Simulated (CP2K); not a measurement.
# GaH2SF (SMILES [F][GaH][SH]), step by step, part 2 of 2

CP2K 2026.2.

### Step 3. The harmonic vibrations at GFN1-xTB (run 2)

Contents of calc.py:

```python
import numpy as np
from ase import Atoms
from ase.calculators.cp2k import CP2K
from ase.vibrations import Vibrations
from ase.thermochemistry import IdealGasThermo

atoms = Atoms(['F', 'Ga', 'S', 'H', 'H'],
              positions=[(5.047112, 6.935734, 6.884416),
                         (6.001937, 6.230466, 5.621892),
                         (7.836301, 7.373435, 5.386906),
                         (5.377594, 5.007880, 4.972377),
                         (7.499987, 8.222030, 6.345035)])
atoms.set_cell([12.8, 13.2, 11.9])
atoms.center()
cp2k_input = """
&FORCE_EVAL
    METHOD QS
    &DFT
        CHARGE 0
        MULTIPLICITY 1
        &QS
            METHOD XTB
            EPS_DEFAULT 1.0E-10
            &XTB
                GFN_TYPE TBLITE
                &TBLITE
                    METHOD GFN1
                &END TBLITE
                CHECK_ATOMIC_CHARGES F
            &END XTB
        &END QS
        # no periodic images
        &POISSON
            PERIODIC NONE
            POISSON_SOLVER ANALYTIC
        &END POISSON
        # self-consistent field
        &SCF
            SCF_GUESS ATOMIC
            EPS_SCF 1.0E-08
            MAX_SCF 150
            ADDED_MOS 8
            &DIAGONALIZATION
                ALGORITHM STANDARD
            &END DIAGONALIZATION
            &MIXING
                METHOD DIRECT_P_MIXING
                ALPHA 0.4
            &END MIXING
            &SMEAR ON
                METHOD FERMI_DIRAC
                ELECTRONIC_TEMPERATURE [K] 300
            &END SMEAR
        &END SCF
        &PRINT
            &MOMENTS
                PERIODIC F
                REFERENCE COM
                MAX_MOMENT 1
            &END MOMENTS
            &MULLIKEN OFF
            &END MULLIKEN
            &HIRSHFELD OFF
            &END HIRSHFELD
        &END PRINT
    &END DFT
    # atoms, cell and kinds
    &SUBSYS
    &END SUBSYS
&END FORCE_EVAL
"""
cp2k = CP2K(command="cp2k.psmp -s", label="qs", inp=cp2k_input, basis_set=None, basis_set_file=None, potential_file=None, pseudo_potential=None, xc=None, cutoff=None, max_scf=None, charge=None, uks=False,
            force_eval_method=None, print_level="LOW", poisson_solver=None, stress_tensor=False)
atoms.calc = cp2k
energy = atoms.get_potential_energy()
print(f"energy {energy:.6f} eV")
vib = Vibrations(atoms, delta=0.01)
vib.run()
vib.summary()
modes = vib.get_energies()[-9:]
thermo = IdealGasThermo(vib_energies=modes, potentialenergy=energy, atoms=atoms, geometry="nonlinear", symmetrynumber=1, spin=0, ignore_imag_modes=True)
thermo.get_gibbs_energy(temperature=200, pressure=101325.0)
```

On the command line:

```bash
$ OMP_NUM_THREADS=1 python calc.py
```

Log:

```text
energy -308.287107 eV
---------------------
  #    meV     cm^-1
---------------------
  0    0.8i      6.2i
  1    0.5i      3.8i
  2    0.3i      2.3i
  3    0.0i      0.0i
  4    0.0       0.0
  5    0.0       0.0
  6   18.2     147.1
  7   27.6     222.3
  8   45.0     362.8
  9   56.0     452.0
 10   61.5     496.3
 11   67.0     540.4
 12   81.1     654.0
 13  256.1    2065.3
 14  322.3    2599.7
---------------------
Zero-point energy: 0.467 eV
Enthalpy components at T = 200.00 K:
===============================
Enthalpy components at T = 200.00 K:
===============================
E_pot               -308.287 eV
E_ZPE                  0.467 eV
Cv_trans (0->T)        0.026 eV
Cv_rot (0->T)          0.026 eV
Cv_vib (0->T)          0.026 eV
-------------------------------
U                   -307.742 eV
===============================
(C_v -> C_p)           0.017 eV
-------------------------------
H                   -307.724 eV
===============================

Entropy components at T = 200.00 K and P = 101325.0 Pa:
=================================================
{"":15s}{"S":13s}     {"T*S:13s}
S_trans (1 bar)    0.0016640 eV/K        0.333 eV
S_rot              0.0010448 eV/K        0.209 eV
S_elec             0.0000000 eV/K        0.000 eV
S_vib              0.0002034 eV/K        0.041 eV
S (1 bar -> P)    -0.0000011 eV/K       -0.000 eV
-------------------------------------------------
S                  0.0029110 eV/K        0.582 eV
=================================================

Free energy components at T = 200.00 K and P = 101325.0 Pa:
=======================
    H       -307.724 eV
 -T*S         -0.582 eV
-----------------------
    G       -308.307 eV
=======================
```

qs.out, shortened:

```text
CP2K| version string:                                       CP2K version 2026.2
[...]
 GLOBAL| Method name                                                        CP2K
[...]
 GLOBAL| Run type                                                   ENERGY_FORCE
[...]
 *** WARNING in qs_kind_types.F:2330 :: Information provided in the input ***
 *** file regarding BASIS for KIND <F> will be ignored!                   ***
 *** WARNING in qs_kind_types.F:2330 :: Information provided in the input ***
 *** file regarding BASIS for KIND <Ga> will be ignored!                  ***
 *** WARNING in qs_kind_types.F:2330 :: Information provided in the input ***
 *** file regarding BASIS for KIND <S> will be ignored!                   ***
 *** WARNING in qs_kind_types.F:2330 :: Information provided in the input ***
 *** file regarding BASIS for KIND <H> will be ignored!                   ***
[...]
                             - Atoms:                                          5
[...]
                             - Spherical basis functions:                     26
[...]
 Number of electrons:                                                         18
[...]
  *** SCF run converged in    15 steps ***
[...]
 ENERGY| Total FORCE_EVAL ( QS ) energy [hartree]            -11.329343214555930
[...]
  *** SCF run converged in     8 steps ***
[...]
  Fermi energy:                                                -0.23284959608213
[...]
 TB_DIPOLE| Moment [Debye]          1.48953700      -0.37380114      -1.32798907
 TB_DIPOLE| Derivative [a.u.]       0.00000000       0.00000000       0.00000000
 ENERGY| Total FORCE_EVAL ( QS ) energy [hartree]            -11.329306956850091
[...]
```

It took 3.6 s on 1 thread of Intel Xeon Platinum 8259CL at 2.50GHz (Skylake/Cascade Lake), shared host; peak memory 0.19 GiB.

### Step 4. Results

This closing draws on all 2 parts.

```
                                                               quantity             value
                               run 1, GFN1-xTB: total energy at the end      -11.32934 Eh
             run 1, GFN1-xTB: dipole moment (from atomic charges alone)            1.99 D
                            run 2, GFN1-xTB: lowest harmonic wavenumber          147 cm⁻¹
                           run 2, GFN1-xTB: highest harmonic wavenumber         2600 cm⁻¹
                                     run 2, GFN1-xTB: zero-point energy       45.1 kJ/mol
run 2, GFN1-xTB: ideal-gas entropy at 200 K (symmetry number 1 as used)  67.1 cal/(mol K)
```

In words: The dipole (run 1, GFN1-xTB) comes from point charges on the atoms alone, without atomic dipoles, so it is partial. The optimisation (run 1, GFN1-xTB) took 16 steps and changed the energy by -0.071 eV. All 9 modes (run 2, GFN1-xTB) are real, so the shape is a minimum at this level.
